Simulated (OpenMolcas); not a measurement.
# C3H8Si (SMILES CC(C)[SiH]): a chain of runs, part 2 of 4

OpenMolcas 26.06.

### Step 4. The energy along one coordinate at CASPT2(2,2)/ANO-RCC-VDZP (DKH2, RICD fitting, ipea shift 0.25 Eh, pt2 variant SS) (run 3)

step3.inp

```
>>> EXPORT MOLCAS_PRINT=2
>>> COPY $CurrDir/step2.RasOrb $Project.RasOrb
>>> ForEach K in (1, 2, 3, 4, 5, 6, 7, 8, 9)

&GATEWAY
 Coord=$CurrDir/point$K.xyz
 Basis=ANO-RCC-VDZP
 Group=NoSym
 RICD

&SEWARD

&RASSCF
 FileOrb=$Project.RasOrb
 Spin=1
 Nactel=2 0 0
 Inactive=19
 Ras2=2
 OrbListing=Nothing

&CASPT2
 Imaginary=0.2
 Frozen=8
>>> EndDo
```

The run is started by

```bash
$ export MOLCAS_MEM=1860
$ pymolcas step3.inp > step3.log
```

The log of the run:

```text
--- Start Module: gateway ---

                                              &GATEWAY

                       available to each process: 1.9 GB of memory, 1 thread

++    Symmetry information:
      ---------------------

                    Character Table for C1

                             E
                    a        1  x, y, xy, Rz, z, xz, Ry, yz, Rx, I
--

++    Basis set information:
      ----------------------

      Basis set label: C.ANO-RCC...3S2P1D.

      Electronic valence basis set:
      ------------------
      Associated Effective Charge   6.000000 au
      Associated Actual Charge      6.000000 au
      Nuclear Model: Point charge

      Shell  nPrim  nBasis  Cartesian Spherical Contaminant
         s      14       3        X
         p       9       2        X
         d       4       1                 X

      Basis set label: SI.ANO-RCC...4S3P1D.

      Electronic valence basis set:
      ------------------
      Associated Effective Charge  14.000000 au
      Associated Actual Charge     14.000000 au
      Nuclear Model: Point charge

      Shell  nPrim  nBasis  Cartesian Spherical Contaminant
         s      17       4        X
         p      12       3        X
         d       5       1                 X

      Basis set label: H.ANO-RCC...2S1P.

      Electronic valence basis set:
      ------------------
      Associated Effective Charge   1.000000 au
      Associated Actual Charge      1.000000 au
      Nuclear Model: Point charge

      Shell  nPrim  nBasis  Cartesian Spherical Contaminant
         s       8       2        X
         p       4       1        X
--

++    Molecular structure info:
      -------------------------

                    ************************************************
                    **** Cartesian Coordinates / bohr, angstrom ****
                    ************************************************

     Center  Label                x              y              z                     x              y              z
        1      C1              -0.589528       1.691335      -2.181553             -0.311965       0.895016      -1.154428
        2      C2               0.073199      -0.847134      -1.042804              0.038735      -0.448284      -0.551828
        3      C3               1.381456      -0.698224       1.535350              0.731035      -0.369484       0.812472
[... 8 lines of this table left out ...]
       12      H12             -3.654097      -0.568021       1.843186             -1.933665      -0.300584       0.975372

                    ***************************************
                    *    InterNuclear Distances / bohr    *
                    ***************************************

               1 C1            2 C2            3 C3            4 SI4           5 H5            6 H6
    1 C1       0.000000
    2 C2       2.860032        0.000000
    3 C3       4.838402        2.894924        0.000000
    4 SI4      5.669845        3.589835        4.369390        0.000000
[... 7 lines of this table left out ...]
   12 H12      5.540288        4.722243        5.046634        2.889963        6.294053        4.740557

               7 H7            8 H8            9 H9           10 H10          11 H11          12 H12
    7 H7       0.000000
    8 H8       4.775788        0.000000
    9 H9       5.253069        5.654726        0.000000
   10 H10      7.437298        5.439341        3.327979        0.000000
   11 H11      6.360778        4.456236        3.397566        3.279945        0.000000
   12 H12      7.363893        6.566041        5.288374        4.465546        7.018761        0.000000

                    *******************************************
                    *    InterNuclear Distances / angstrom    *
                    *******************************************

               1 C1            2 C2            3 C3            4 SI4           5 H5            6 H6
    1 C1       0.000000
    2 C2       1.513464        0.000000
    3 C3       2.560372        1.531928        0.000000
    4 SI4      3.000353        1.899659        2.312182        0.000000
[... 7 lines of this table left out ...]
   12 H12      2.931794        2.498903        2.670564        1.529303        3.330670        2.508595

               7 H7            8 H8            9 H9           10 H10          11 H11          12 H12
    7 H7       0.000000
    8 H8       2.527238        0.000000
    9 H9       2.779804        2.992352        0.000000
   10 H10      3.935648        2.878375        1.761090        0.000000
   11 H11      3.365979        2.358139        1.797914        1.735672        0.000000
   12 H12      3.896804        3.474599        2.798487        2.363065        3.714168        0.000000

                    **************************************
                    *    Valence Bond Angles / degree    *
                    **************************************
                          Atom centers                 Phi
                      2 C2       1 C1       5 H5       111.12
                      2 C2       1 C1       6 H6       110.66
                      2 C2       1 C1       7 H7       112.00
                      5 H5       1 C1       6 H6       107.45
                      5 H5       1 C1       7 H7       107.32
[... 165 lines left out ...]
      Convergence after 10 iterations
[... 12 lines left out ...]
      conf/sym  11     Coeff  Weight
[... 14 lines left out ...]
      RASSCF energy for state  1                   -407.81881649
[... 42 lines left out ...]
      Dipole Moment (debye):
[... 114 lines left out ...]
      Imaginary shift                            0.20
[... 51 lines left out ...]
      Total energy:            -408.3479494505
[... 306 lines left out ...]
                                         RASSCF iterations: Energy and convergence statistics
[... 21 lines left out ...]
      energy=    -407.829949
[... 11 lines left out ...]
++    Final optimization conditions:
[... 17 lines left out ...]
      Von Neumann Entropy (Root   1) =  0.07291
[... 101 lines left out ...]
 ###    WARNING: User changed nr of frozen orbitals.                         ###
[... 89 lines left out ...]
      Reference energy:        -407.8299487262
[... 241 lines left out ...]
      Nuclear repulsion energy =  159.56586610
[... 89 lines left out ...]
      printout of CI-coefficients larger than  0.05 for root  1
[... 9 lines left out ...]
      *                                                    Final results                                                     *
[... 19 lines left out ...]
::    RASSCF root number  1 Total energy:   -407.82579679
[... 90 lines left out ...]
      Spin density orbitals for root   1 are written to the SPDORB.1 file
[... 98 lines left out ...]
  FINAL CASPT2 RESULT:
[... 27 lines left out ...]
::    CASPT2 Root  1     Total energy:   -408.35315349
[... 303 lines left out ...]
      Note: transformation to natural orbitals
[... 8 lines left out ...]
      Natural orbitals and occupation numbers for root  1
[... 20 lines left out ...]
      Final state energy(ies):
[... 92 lines left out ...]
      Natural orbitals for root   1 are written to the RASORB.1 file
[... 72 lines left out ...]
 Compute H0 matrices for state    1
[... 34 lines left out ...]
      Reference weight:           0.83275
[... 315 lines left out ...]
      Convergence after 10 iterations
[... 12 lines left out ...]
      conf/sym  11     Coeff  Weight
[... 14 lines left out ...]
      RASSCF energy for state  1                   -407.77346164
[... 42 lines left out ...]
      Dipole Moment (debye):
[... 114 lines left out ...]
      Imaginary shift                            0.20
[... 49 lines left out ...]
      Total energy:            -408.2973326432
[... 304 lines left out ...]
                                         RASSCF iterations: Energy and convergence statistics
[... 21 lines left out ...]
      energy=    -407.735835
[... 11 lines left out ...]
++    Final optimization conditions:
[... 17 lines left out ...]
      Von Neumann Entropy (Root   1) =  0.37558
[... 101 lines left out ...]
 ###    WARNING: User changed nr of frozen orbitals.                         ###
[... 87 lines left out ...]
      Reference energy:        -407.7358353698
[... 239 lines left out ...]
      Nuclear repulsion energy =  157.18470849
[... 89 lines left out ...]
      printout of CI-coefficients larger than  0.05 for root  1
[... 9 lines left out ...]
      *                                                    Final results                                                     *
[... 19 lines left out ...]
::    RASSCF root number  1 Total energy:   -407.70332227
[... 88 lines left out ...]
      Spin density orbitals for root   1 are written to the SPDORB.1 file
[... 96 lines left out ...]
  FINAL CASPT2 RESULT:
[... 27 lines left out ...]
::    CASPT2 Root  1     Total energy:   -408.22288970
[... 300 lines left out ...]
      Note: transformation to natural orbitals
[... 8 lines left out ...]
      Natural orbitals and occupation numbers for root  1
[... 20 lines left out ...]
      Final state energy(ies):
[... 90 lines left out ...]
      Natural orbitals for root   1 are written to the RASORB.1 file
[... 72 lines left out ...]
 Compute H0 matrices for state    1
[... 32 lines left out ...]
      Reference weight:           0.83273
[... 313 lines left out ...]
      Convergence after 10 iterations
[... 12 lines left out ...]
      conf/sym  11     Coeff  Weight
[... 14 lines left out ...]
      RASSCF energy for state  1                   -407.67006751
[... 42 lines left out ...]
      Dipole Moment (debye):
[... 26 lines left out ...]
      Total       -0.1832  -0.2824  -0.2411   0.2823  -0.0069   0.0900   0.0863   0.0924   0.1138   0.0850

                   H11      H12
      Nuclear      1.0000   1.0000
      Electronic  -0.8854  -1.1508

      Total        0.1146  -0.1508
--

      Natural Bond Order analysis for root number:  1

++    Natural Bond Order analysis
      ---------------------------
      Based on LoProp computed density
      -------------------------------------------------------------------------------------
      Atom A       Atom B       Bond Order
      -------------------------------------------------------------------------------------
      NBO located      0.998 non-bonded electrons on atom C1
      NBO located      1.000 non-bonded electrons on atom C2
      NBO located      0.997 non-bonded electrons on atom C3
      NBO located      0.995 non-bonded electrons on atom SI4
      NBO located      1.000 non-bonded electrons on atom SI4
      NBO located      0.999 non-bonded electrons on atom SI4
      NBO located      0.999 non-bonded electrons on atom SI4
      NBO located      0.999 non-bonded electrons on atom SI4
      The remaining   15.476 electrons are to be considered as diffuse
--

--

      Average orbitals are written to the RASORB file
      Natural orbitals for root   1 are written to the RASORB.1 file
      Spin density orbitals for root   1 are written to the SPDORB.1 file

--- Stop Module: rasscf /rc=_RC_ALL_IS_WELL_ ---
--- Module rasscf spent 4 seconds ---

--- Start Module: caspt2 ---

                                              &CASPT2

                       available to each process: 1.9 GB of memory, 1 thread

 ###############################################################################
 ###    WARNING: User changed nr of frozen orbitals.                         ###
 ###############################################################################

++    Wave function specifications:
      -----------------------------

      Number of closed shell electrons          22
      Number of electrons in active shells       2
      Max number of holes in RAS1 space          0
      Max number of electrons in RAS3 space      0
      Number of inactive orbitals               11
      Number of active orbitals                  2
      Number of secondary orbitals              79
      Spin quantum number                      0.0
      State symmetry                             1
      Number of CSFs                             3
      Number of CASSCF root(s) available         1
      CASPT2 state passed to geometry opt.       1
      A file JOBMIX will be created
      This is a CASSCF or RASSCF reference function
--

++    Orbital specifications:
      -----------------------

      Symmetry species                           1
                                                 a
      Frozen orbitals                            8
      Inactive orbitals                         11
      Active orbitals                            2
      Secondary orbitals                        79
      Deleted orbitals                           0
      Number of basis functions                100
--

++    CASPT2 specifications:
      ----------------------

      Type of calculation                        SS-CASPT2
      Fock operator                              state-specific
      IPEA shift                                 0.25
      Real shift                                 0.00
      Imaginary shift                            0.20
      The input orbitals will be transformed to quasi-canonical
--

--------------------------------------------------------------------------------
 Estimated memory requirements:
  POLY3 :                   250070
  RHS:                      700976
  SIGMA :                   667120
  PRPCTL:                        0
 Available workspace:    232483062

++ CASPT2 computation for group   1

********************************************************************************
 Multi-State initialization phase begins for group   1
--------------------------------------------------------------------------------
********************************************************************************
 Compute H0 matrices for state    1
--------------------------------------------------------------------------------
--------------------------------------------------------------------------------
 H0 matrices have been computed.

********************************************************************************
  CASPT2 EQUATION SOLUTION
--------------------------------------------------------------------------------

  Total nr of CASPT2 parameters:
   Before reduction:      554921
   After  reduction:      541317

 Variance of |WF0>:       1.5455437830

 The contributions to the second order correlation energy in atomic units.
-----------------------------------------------------------------------------------------------------------------------------
  IT.      VJTU        VJTI        ATVX        AIVX        VJAI        BVAT        BJAT        BJAI        TOTAL       RNORM
-----------------------------------------------------------------------------------------------------------------------------
   1    -0.000000   -0.000059   -0.000000   -0.006013   -0.010350   -0.000241   -0.034541   -0.459950   -0.511154    0.001356
   2    -0.000000   -0.000060   -0.000000   -0.006063   -0.010358   -0.000241   -0.034570   -0.459971   -0.511263    0.000170
   3    -0.000000   -0.000060   -0.000000   -0.006065   -0.010357   -0.000241   -0.034569   -0.459968   -0.511260    0.000025
   4    -0.000000   -0.000060   -0.000000   -0.006064   -0.010357   -0.000241   -0.034569   -0.459968   -0.511258    0.000003
-----------------------------------------------------------------------------------------------------------------------------

  FINAL CASPT2 RESULT:

      Reference energy:        -407.6700675129
      E2 (Non-variational):      -0.5112584486
      Shift correction:          -0.0036974574
      E2 (Variational):          -0.5149559059
      Total energy:            -408.1850234188
      Residual norm:              0.0000006227
      Reference weight:           0.83379

      Contributions to the CASPT2 correlation energy
      Active & Virtual Only:         -0.0002411554
      One Inactive Excited:          -0.0406327181
      Two Inactive Excited:          -0.4703845751

++ Denominators, etc.
--------------------------------------------------------------------------------------------------------------
 Report on small energy denominators, large coefficients, and large energy contributions.
CASE  SYMM ACTIVE-MIX  NON-ACTIVE INDICES          DENOMINATOR     RHS VALUE       COEFFICIENT     CONTRIBUTION
VJTU     1  Mu1.0001  In1.019                       0.22465673      0.00000091      0.00152786      0.00000000
ATVX     1  Mu1.0001  Se1.022                       0.28081858     -0.00000005      0.00047853     -0.00000000
BJAIP    1  Se1.022 In1.019 Se1.022 In1.019         0.76105110      0.02477177     -0.03045516     -0.00075443
BJAIP    1  Se1.026 In1.019 Se1.026 In1.019         0.93807645      0.02642368     -0.02695715     -0.00071231
--

   (Skipping property calculation,
    use PROP keyword to activate)
--

  Total CASPT2 energies:
::    CASPT2 Root  1     Total energy:   -408.18502342

  A NEW JOBIPH FILE NAMED 'JOBMIX' IS PREPARED.
********************************************************************************
--- Stop Module: caspt2 /rc=_RC_ALL_IS_WELL_ ---
--- Module caspt2 spent 1 second ---

>>> END FOREACH

.##################.
.# Happy landing! #.
.##################.

    Timing: Wall=112.28 User=102.30 System=7.16
```

Run time: 1.9 min. Hardware: 1 thread of Intel Xeon Platinum 8259CL at 2.50GHz (Skylake/Cascade Lake), shared host; peak memory 0.085 GiB.

The scan, from its lowest point:

| H5–C1 (Å) | energy (kJ/mol) |
| --- | --- |
| 0.983 | 27.0 |
| 1.093 | 0.0 |
| 1.202 | 13.3 |
| 1.366 | 68.3 |
| 1.584 | 159.9 |
| 1.857 | 264.5 |
| 2.185 | 355.4 |
| 2.622 | 421.8 |
| 3.278 | 454.8 |

[end of part 2 of 4]
